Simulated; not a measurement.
**Cs3N: one candidate of a structure search**

Where does this trial cell of Cs3N go when cell and atoms are let free?

Program: an electronic-structure code. Level of theory: DFT PBE, scalar-relativistic, plane waves, PAW. These are calculated values, not measurements.

## Step 1: The structure to begin with

The structure is cubic, space group Im-3m (No. 229). The conventional cell has a = 6.887 Å, b = 6.887 Å, c = 6.887 Å, α = 90.00°, β = 90.00°, γ = 90.00°. Cs (site symmetry 4/mmm) has 4 Cs at 3.44 Å and 2 N at 3.44 Å as nearest neighbours. N (site symmetry m-3m) has 6 Cs at 3.44 Å as nearest neighbours.

As a file:

```xyz
4
Lattice="-3.4437 3.4437 3.4437 3.4437 -3.4437 3.4437 3.4437 3.4437 -3.4437" Properties=species:S:1:pos:R:3 pbc="T T T"
Cs    3.4437    0.0000    0.0000
Cs    0.0000    3.4437    0.0000
Cs    0.0000    0.0000    3.4437
N     0.0000    0.0000    0.0000
```

Recipe of the guess: random cell by space group and Wyckoff sites (Im-3m, No. 229). The dimensions are guesses.

## Step 2: A first look at the guess

Input file input.yaml:

```yaml
crystal:
  lattice:
    - [-3.4436827, 3.4436827, 3.4436827]
    - [3.4436827, -3.4436827, 3.4436827]
    - [3.4436827, 3.4436827, -3.4436827]
  atoms:
    - { symbol: Cs, position: [0.0, 0.5, 0.5] }
    - { symbol: Cs, position: [0.5, 0.0, 0.5] }
    - { symbol: Cs, position: [0.5, 0.5, 0.0] }
    - { symbol: "N", position: [0.0, 0.0, 0.0] }
basis:
  ecutwfc: 420
kpoints:
  mp_grid: { grid: [4, 4, 4] }
hamiltonian:
  xc: pbe
scf:
  occupations: { method: gaussian, width: 0.1 }
  lower_state_search: "off"
output:
  forces: true
  stress: true
  eigenvalues: true
```

Run with:

```
$ dft run input.yaml --threads 1 --pin off --max-ram 2048MiB --backend cpu --events-out ev --progress --plain --runs-dir out
```

The log of the run, cut to the lines that bear on the results:

```text
Warning: RAYON_NUM_THREADS=1 ignored (pool sized by the plan → 1); use --threads N
[...]
Pseudopotentials: kind: paw
Pseudopotential: Cs, paw, valence charge 9, recommended cutoff 420 eV (normal), Cs.paw
Pseudopotential: N, paw, valence charge 5, recommended cutoff 420 eV (normal), N.paw
Functional definition: PBE
[...]
Crystal: 4 atoms, lattice volume = 163.354 Å³
Basis set: ecut = 420 eV, 3151 PW (Γ), exchange–correlation on 80×80×80 points (8 copies of the dense FFT grid, shifted against one another)
Bands: 20, of which v1, the nominal top of the filled ones, is band 16 counted from 1 (15 counted from 0)
Symmetry: 48 space group operations
Space group: Im-3m (ITA 229), of the structure as read, at distance tolerance 5.5e-5 Å
k-points: 8 of 64
[...]
SCF iter   1: F=—  HF=-17391.983697 eV  |F-HF|=—  |Δ(HF+E_count)|=         —  Δρ=1.64e-2  dr2=1.01e0  ethr=1.77e-3  ⟨swp⟩=11.2  Hψ=2339  notcnv=0
[...]
SCF iter   7: F=-17391.931606 eV  HF=-17391.931606 eV  |F-HF|=1.31e-10  |Δ(HF+E_count)|=   3.66e-8  Δρ=1.17e-6  dr2=3.84e-9  ethr=3.13e-10  ⟨swp⟩=9.2  Hψ=1006  notcnv=0
[...]
SCF converged after 7 iterations
Free energy (F): -17391.931606 eV
[...]
E sigma→0 (E₀):  -17391.929310 eV
Entropy (-TS):   -0.004591 eV (-1.148 meV/atom)
Fermi energy:    6.499241 eV
[...]
--- Forces (eV/Å), atoms counted from 1 ---
  atom   1  Cs     0.00000000    -0.00000000    -0.00000000
  atom   2  Cs     0.00000000     0.00000000    -0.00000000
  atom   3  Cs     0.00000000    -0.00000000    -0.00000000
  atom   4  N     -0.00000000     0.00000000     0.00000000
[...]
--- Stress (GPa, compression-positive) ---
        0.973077      -0.000000       0.000000
       -0.000000       0.973077      -0.000000
        0.000000       0.000000       0.973077
  P = ⅓ Tr σ = 0.9731 GPa (9.731 kbar)
--- Band table (eV; the first three rows and the last of 8) ---
  k-point 0: bands = ["-17.5791", "-16.9523", "-16.9523", "-5.4580", "-5.4580", "-5.4580", "-4.4184", "-3.6828", "-3.6828", "-3.6828", "-2.7613", "-2.7613", "-2.7613", "6.1888", "6.3141", "6.3141", "6.3141", "6.5980", "6.5980", "6.5980", "7.9253", "7.9253", "10.3616", "12.6903"]
[...]
```

It took 2 s on 1 thread of Intel Xeon Platinum 8375C at 2.90GHz (Ice Lake), shared host; peak memory 0.42 GiB.

The probe gives pressure 1.0 GPa, largest force 0.00 eV/Å, gap on this mesh none (metal). A cheap, loose relaxation comes first.

## Step 3: Spin check on a coarse mesh

Changes to input.yaml since step 2:

```diff
@@ -9,3 +9,3 @@
     - { symbol: Cs, position: [0.5, 0.5, 0.0] }
-    - { symbol: "N", position: [0.0, 0.0, 0.0] }
+    - { symbol: "N", position: [0.0, 0.0, 0.0], spin: 1.0 }
 basis:
@@ -23 +23,4 @@
   eigenvalues: true
+  populations: true
+magnetization:
+  spin_polarized: true
```

Run with:

```
$ dft run input.yaml --threads 1 --pin off --max-ram 2048MiB --backend cpu --events-out ev --progress --plain --runs-dir out
```

The log of the run, cut to the lines that bear on the results:

```text
[...]
SCF converged after 15 iterations
Magnetization: 0.1245 μB (16.0623 up, 15.9377 down)
Absolute magnetization: 0.8619 μB (∫|ρ↑−ρ↓|, with the PAW one-centre terms)
Spin contamination: 0.0924 ħ² per cell (⟨S²⟩ above its minimum at these occupations)
Per-site moments (μB) at R_I (Å): [(-0.03035489422282118, 1.4205191137500002), (-0.03035489422282121, 1.4205191137500002), (-0.030354894222821033, 1.4205191137500002), (0.4892159042750749, 1.4205191137500002)]
Free energy (F): -17391.938670 eV
[...]
E sigma→0 (E₀):  -17391.935883 eV
Entropy (-TS):   -0.005573 eV (-1.393 meV/atom)
Fermi energy:    6.603862 eV
[...]
--- Forces (eV/Å), atoms counted from 1 ---
  atom   1  Cs     0.00000000    -0.00000000     0.00000000
  atom   2  Cs     0.00000000    -0.00000000    -0.00000000
  atom   3  Cs     0.00000000    -0.00000000    -0.00000000
  atom   4  N     -0.00000000     0.00000000    -0.00000000
[...]
--- Stress (GPa, compression-positive) ---
        1.049171       0.000000      -0.000000
        0.000000       1.049171       0.000000
        0.000000      -0.000000       1.049171
  P = ⅓ Tr σ = 1.0492 GPa (10.492 kbar)
--- Band table (eV; the first three rows and the last of 16) ---
  k-point 0 ↑: bands = ["-17.5616", "-16.9362", "-16.9362", "-5.4325", "-5.4325", "-5.4325", "-4.7714", "-3.6643", "-3.6643", "-3.6643", "-2.7398", "-2.7398", "-2.7398", "6.2982", "6.3078", "6.3078", "6.3078", "6.4221", "6.4221", "6.4221", "7.9540"]
[...]
--- Löwdin populations: 4 sites ---
  site symbol       q [e]    m [muB]
     0     Cs      8.2819    -0.0530
     1     Cs      8.2819    -0.0530
     2     Cs      8.2819    -0.0530
     3      N      6.2075     0.5179
  spilling = 0.029587 (of n_electrons = 32.000000)
```

Run time: 5.1 s. Hardware: 1 thread of Intel Xeon Platinum 8375C at 2.90GHz (Ice Lake), shared host; peak memory 0.44 GiB.

Site by site:

| atom | moment in the atom's sphere (μB) | Löwdin electrons |
| --- | --- | --- |
| Cs1 | -0.03 | 8.28 |
| Cs2 | -0.03 | 8.28 |
| Cs3 | -0.03 | 8.28 |
| N4 | 0.49 | 6.21 |

The Löwdin counts miss 0.95 of the 32 electrons, which the atomic orbitals do not span, so they are no charges.

The same cell is solved with trial moments on N. The largest site moment that stays is 0.49 μB and the cell's total 0.12 μB. 

## Step 4: Rough relaxation on the coarse mesh

Changes to input.yaml since step 3:

```diff
@@ -9,3 +9,3 @@
     - { symbol: Cs, position: [0.5, 0.5, 0.0] }
-    - { symbol: "N", position: [0.0, 0.0, 0.0], spin: 1.0 }
+    - { symbol: "N", position: [0.0, 0.0, 0.0] }
 basis:
@@ -23,4 +23,6 @@
   eigenvalues: true
-  populations: true
-magnetization:
-  spin_polarized: true
+relax:
+  adjacent_minimum: "off"
+  f_tol: 0.04
+  max_steps: 70
+  cell: { stress_tol: 0.4 }
```

Run with:

```
$ dft run input.yaml --threads 1 --pin off --max-ram 2048MiB --backend cpu --events-out ev --progress --plain --runs-dir out
```

The log of the run, cut to the lines that bear on the results:

```text
Warning: RAYON_NUM_THREADS=1 ignored (pool sized by the plan → 1); use --threads N
[...]
[... 4 set-up lines as earlier in the session ...]
[...]
Crystal: 4 atoms, lattice volume = 163.354 Å³
Basis set: ecut = 420 eV, 3151 PW (Γ), exchange–correlation on 80×80×80 points (8 copies of the dense FFT grid, shifted against one another)
Bands: 20, of which v1, the nominal top of the filled ones, is band 16 counted from 1 (15 counted from 0)
[... 2 set-up lines as earlier in the session ...]
k-points: 8 of 64
[...]
SCF iter   1: F=—  HF=-17391.983697 eV  |F-HF|=—  |Δ(HF+E_count)|=         —  Δρ=1.64e-2  dr2=1.01e0  ethr=1.77e-3  ⟨swp⟩=11.2  Hψ=2339  notcnv=0
[...]
        0.000000       0.093255       0.000000
        0.000000       0.000000       0.093255
  P = ⅓ Tr σ = 0.0933 GPa (0.933 kbar)
--- Band table (eV; the first three rows and the last of 8) ---
[... band rows left out ...]
[...]
--- Relaxed structure (3 steps of the walk, 3 accepted, 2 SCFs on fresh bases) ---
  F+E_penalty+E_count = -17391.97025361 eV   max|allowed force component| = 2.763e-29 eV/Å   (the final SCF, on the basis selected at the relaxed cell)
  cell:  # Å, volume = 175.9025 Å³
    - [-3.5296965496812867, 3.5296965496812867, 3.5296965496812867]
    - [3.5296965496812867, -3.5296965496812867, 3.5296965496812867]
    - [3.5296965496812867, 3.5296965496812867, -3.5296965496812867]
  atoms:
    - { symbol: Cs, position: [-6.078679235618738e-35, 0.5000000000000001, 0.5000000000000001] }
    - { symbol: Cs, position: [0.5000000000000001, -1.0246028289002979e-34, 0.5000000000000001] }
    - { symbol: Cs, position: [0.5000000000000001, 0.5000000000000001, 1.822424960860248e-35] }
    - { symbol: N, position: [4.5513072419964974e-38, 2.357577152724623e-36, 1.0741085107295762e-36] }
```

Run time: 8.4 s. Hardware: 1 thread of Intel Xeon Platinum 8375C at 2.90GHz (Ice Lake), shared host; peak memory 0.46 GiB.

Step by step:

| step | energy from step 1 (eV/cell) | largest force component (eV/Å) | pressure (GPa) | volume (Å³) |
| --- | --- | --- | --- | --- |
| 1 | 0.0000 | 0.0000 | 0.97 | 163.35 |
| 2 | -0.0274 | 0.0000 | 0.39 | 170.51 |
| 3 | -0.0304 | 0.0000 | 0.41 | 170.51 |
| 4 | -0.0367 | 0.0000 | 0.09 | 175.90 |
| 5 | -0.0386 | 0.0000 | 0.09 | 175.90 |

Step 1 is the start. Steps 3, 5 each repeat the geometry before them on a plane-wave basis chosen anew, so the energy can jump there without any move.

Lengths and angles in the start's conventional setting:

|  | before | after | change |
| --- | --- | --- | --- |
| a (Å) | 6.887 | 7.059 | +2.5 % |
| b (Å) | 6.887 | 7.059 | +2.5 % |
| c (Å) | 6.887 | 7.059 | +2.5 % |
| volume (Å³/atom) | 40.84 | 43.98 | +7.7 % |
| shortest distance (Å) | 3.444 | 3.530 | +2.5 % |
| space group (0.01 Å) | Im-3m | Im-3m | same |

Forces and stress were held to the start's 48 operations: a distortion of lower symmetry was not tested.

## Step 5: Spin check on a coarse mesh

Input file input.yaml:

```yaml
crystal:
  lattice:
    - [-3.5296965497, 3.5296965497, 3.5296965497]
    - [3.5296965497, -3.5296965497, 3.5296965497]
    - [3.5296965497, 3.5296965497, -3.5296965497]
  atoms:
    - { symbol: Cs, position: [0.0, 0.5, 0.5] }
    - { symbol: Cs, position: [0.5, 0.0, 0.5] }
    - { symbol: Cs, position: [0.5, 0.5, 0.0] }
    - { symbol: "N", position: [0.0, 0.0, 0.0], spin: 1.0 }
basis:
  ecutwfc: 420
kpoints:
  mp_grid: { grid: [4, 4, 4] }
hamiltonian:
  xc: pbe
scf:
  occupations: { method: gaussian, width: 0.1 }
  lower_state_search: "off"
output:
  forces: true
  stress: true
  eigenvalues: true
  populations: true
magnetization:
  spin_polarized: true
```

Run with:

```
$ dft run input.yaml --threads 1 --pin off --max-ram 2048MiB --backend cpu --events-out ev --progress --plain --runs-dir out
```

The log of the run, cut to the lines that bear on the results:

```text
[...]
SCF converged after 16 iterations
Magnetization: 0.1154 μB (16.0577 up, 15.9423 down)
Absolute magnetization: 1.1628 μB (∫|ρ↑−ρ↓|, with the PAW one-centre terms)
Spin contamination: 0.1735 ħ² per cell (⟨S²⟩ above its minimum at these occupations)
Per-site moments (μB) at R_I (Å): [(-0.04300436353853694, 1.4559998267512502), (-0.04300436353853681, 1.4559998267512502), (-0.04300436353853684, 1.4559998267512502), (0.6350374341387531, 1.4559998267512502)]
Free energy (F): -17391.984583 eV
[...]
E sigma→0 (E₀):  -17391.981092 eV
Entropy (-TS):   -0.006982 eV (-1.745 meV/atom)
Fermi energy:    6.079724 eV
[...]
--- Forces (eV/Å), atoms counted from 1 ---
  atom   1  Cs     0.00000000    -0.00000000     0.00000000
  atom   2  Cs     0.00000000    -0.00000000    -0.00000000
  atom   3  Cs     0.00000000    -0.00000000     0.00000000
  atom   4  N     -0.00000000     0.00000000    -0.00000000
[...]
--- Stress (GPa, compression-positive) ---
        0.203156      -0.000000       0.000000
       -0.000000       0.203156       0.000000
       -0.000000      -0.000000       0.203156
  P = ⅓ Tr σ = 0.2032 GPa (2.032 kbar)
--- Band table (eV; the first three rows and the last of 16) ---
  k-point 0 ↑: bands = ["-18.1160", "-17.6166", "-17.6166", "-5.8833", "-5.8833", "-5.8833", "-5.4561", "-4.3090", "-4.3090", "-4.3090", "-3.5672", "-3.5672", "-3.5672", "5.5536", "5.6076", "5.6076", "5.6076", "5.9900", "5.9900", "5.9900", "7.3371"]
[...]
--- Löwdin populations: 4 sites ---
  site symbol       q [e]    m [muB]
     0     Cs      8.3150    -0.0829
     1     Cs      8.3150    -0.0829
     2     Cs      8.3150    -0.0829
     3      N      6.1565     0.6688
  spilling = 0.028074 (of n_electrons = 32.000000)
```

Wall time 5.3 s (1 thread of Intel Xeon Platinum 8375C at 2.90GHz (Ice Lake), shared host); peak memory 0.49 GiB.

Per atom:

| atom | moment in the atom's sphere (μB) | Löwdin electrons |
| --- | --- | --- |
| Cs1 | -0.04 | 8.31 |
| Cs2 | -0.04 | 8.31 |
| Cs3 | -0.04 | 8.31 |
| N4 | 0.64 | 6.16 |

The Löwdin counts miss 0.90 of the 32 electrons, which the atomic orbitals do not span, so they are no charges.

The same cell is solved with trial moments on N. The largest site moment that stays is 0.64 μB and the cell's total 0.12 μB. The workflow keeps spin only above 0.25 μB on a site, so spin is kept from here on.

## Step 6: Relaxation on the finer mesh

The end of the coarse run is made exact in the group found at a tolerance of 0.06 Å and reduced to its primitive cell.

Changes to input.yaml since step 5:

```diff
@@ -9,3 +9,3 @@
     - { symbol: Cs, position: [0.5, 0.5, 0.0] }
-    - { symbol: "N", position: [0.0, 0.0, 0.0], spin: 1.0 }
+    - { symbol: "N", position: [0.0, 0.0, 0.0], spin: 0.7 }
 basis:
@@ -13,3 +13,3 @@
 kpoints:
-  mp_grid: { grid: [4, 4, 4] }
+  mp_grid: { grid: [10, 10, 10] }
 hamiltonian:
@@ -18,3 +18,2 @@
   occupations: { method: gaussian, width: 0.1 }
-  lower_state_search: "off"
 output:
@@ -26 +25,6 @@
   spin_polarized: true
+relax:
+  adjacent_minimum: "off"
+  f_tol: 0.01
+  max_steps: 80
+  cell: { stress_tol: 0.05 }
```

Run with:

```
$ dft run input.yaml --threads 1 --pin off --max-ram 2048MiB --backend cpu --events-out ev --progress --plain --runs-dir out
```

The log of the run, cut to the lines that bear on the results:

```text
Warning: RAYON_NUM_THREADS=1 ignored (pool sized by the plan → 1); use --threads N
[...]
[... 4 set-up lines as earlier in the session ...]
[...]
Crystal: 4 atoms, lattice volume = 175.903 Å³
Basis set: ecut = 420 eV, 3463 PW (Γ), exchange–correlation on 90×90×90 points (8 copies of the dense FFT grid, shifted against one another)
Bands: 21, of which v1, the nominal top of the filled ones, is band 16 counted from 1 (15 counted from 0)
[... 1 set-up line as earlier in the session ...]
Space group: Im-3m (ITA 229), of the structure as read, at distance tolerance 5.6e-5 Å
Magnetic group: BNS 229.140 (UNI 1642), of the structure as read, at distance tolerance 5.6e-5 Å
k-points: 47 of 1000
[...]
Starting moments: Σ|m| = 0.7 μB on 1 of 4 sites
[...]
WARN: the net moment that the starting moments add up to was not kept: the SCF closed with a net magnetisation of 4.1e-2 μB in size, at most 0.1 of the 0.7 μB that the starting moments add up to as vectors. Its absolute magnetisation is 1.8e0 μB, where they sum to 0.7 μB in size (1 site): [...]
--- Relaxed structure (3 steps of the walk, 3 accepted, 1 SCFs on fresh bases) ---
  F+E_penalty+E_count = -17392.00427324 eV   max|allowed force component| = 2.929e-29 eV/Å   (the final SCF, on the basis selected at the relaxed cell)
  cell:  # Å, volume = 181.7655 Å³
    - [-3.5684843014756065, 3.5684843014756065, 3.5684843014756065]
    - [3.5684843014756065, -3.5684843014756065, 3.5684843014756065]
    - [3.5684843014756065, 3.5684843014756065, -3.5684843014756065]
  atoms:
    - { symbol: Cs, position: [1.6526253003147202e-34, 0.5000000000000001, 0.5000000000000001] }
    - { symbol: Cs, position: [0.5000000000000001, 7.76175658211514e-35, 0.5000000000000001] }
    - { symbol: Cs, position: [0.5000000000000001, 0.5000000000000001, 5.548428602718961e-35] }
    - { symbol: N, position: [-1.665149304741589e-37, 6.616193234044995e-37, 5.395083743737942e-37] }
--- Löwdin populations: 4 sites ---
  site symbol       q [e]    m [muB]
     0     Cs      8.3362    -0.1315
     1     Cs      8.3362    -0.1315
     2     Cs      8.3362    -0.1315
     3      N      6.0933     0.9763
  spilling = 0.028064 (of n_electrons = 32.000000)
```

Wall time 80 s (1 thread of Intel Xeon Platinum 8375C at 2.90GHz (Ice Lake), shared host); peak memory 0.68 GiB.

Step by step:

```csv
step,E - E(step 1) (eV/cell),largest force component (eV/Å),pressure (GPa),volume (Å³)
1,0.0000,0.0000,0.28,175.90
2,-0.0025,0.0000,0.17,178.16
3,-0.0034,0.0000,0.02,181.77
4,-0.0055,0.0000,0.03,181.77
```

Step 1 is the start. Step 4 repeats the geometry before it on a plane-wave basis chosen anew for that cell, so its energy need not be comparable with the rows above.

Lengths and angles in the start's conventional setting:

|  | before | after | change |
| --- | --- | --- | --- |
| a (Å) | 7.059 | 7.137 | +1.1 % |
| b (Å) | 7.059 | 7.137 | +1.1 % |
| c (Å) | 7.059 | 7.137 | +1.1 % |
| volume (Å³/atom) | 43.98 | 45.44 | +3.3 % |
| shortest distance (Å) | 3.530 | 3.568 | +1.1 % |
| space group (0.01 Å) | Im-3m | Im-3m | same |

The run keeps the 48 symmetry operations of the start, so it could not have lowered the symmetry.

Per atom:

| atom | moment in the atom's sphere (μB) | Löwdin electrons |
| --- | --- | --- |
| Cs1 | -0.07 | 8.34 |
| Cs2 | -0.07 | 8.34 |
| Cs3 | -0.07 | 8.34 |
| N4 | 0.93 | 6.09 |

The Löwdin counts miss 0.90 of the 32 electrons, which the atomic orbitals do not span, so they are no charges.

## Step 7: Summary of results

```
                                                              quantity                                                                      value
                                symmetry at the end (tolerance 0.05 Å)                                                space group Im-3m (No. 229)
                                                     conventional cell  a = 7.137 Å, b = 7.137 Å, c = 7.137 Å, α = 90.00°, β = 90.00°, γ = 90.00°
                                                                volume                                                              45.44 Å³/atom
energy over the elements (uncorrected; H, N, O, F and Cl as molecules)                                                              +1.08 eV/atom
                                                       gap on the mesh                                                               none (metal)
                                                          total moment                                                               0.06 μB/cell
```

The space group Im-3m (No. 229) is kept, and the volume per atom grows by 11.3 % from the first guess. The formation energy is positive, so the separate elements lie lower. No finished test with a distortion of lower symmetry is shown, so the end may be a saddle point. Other magnetic orders were not searched.
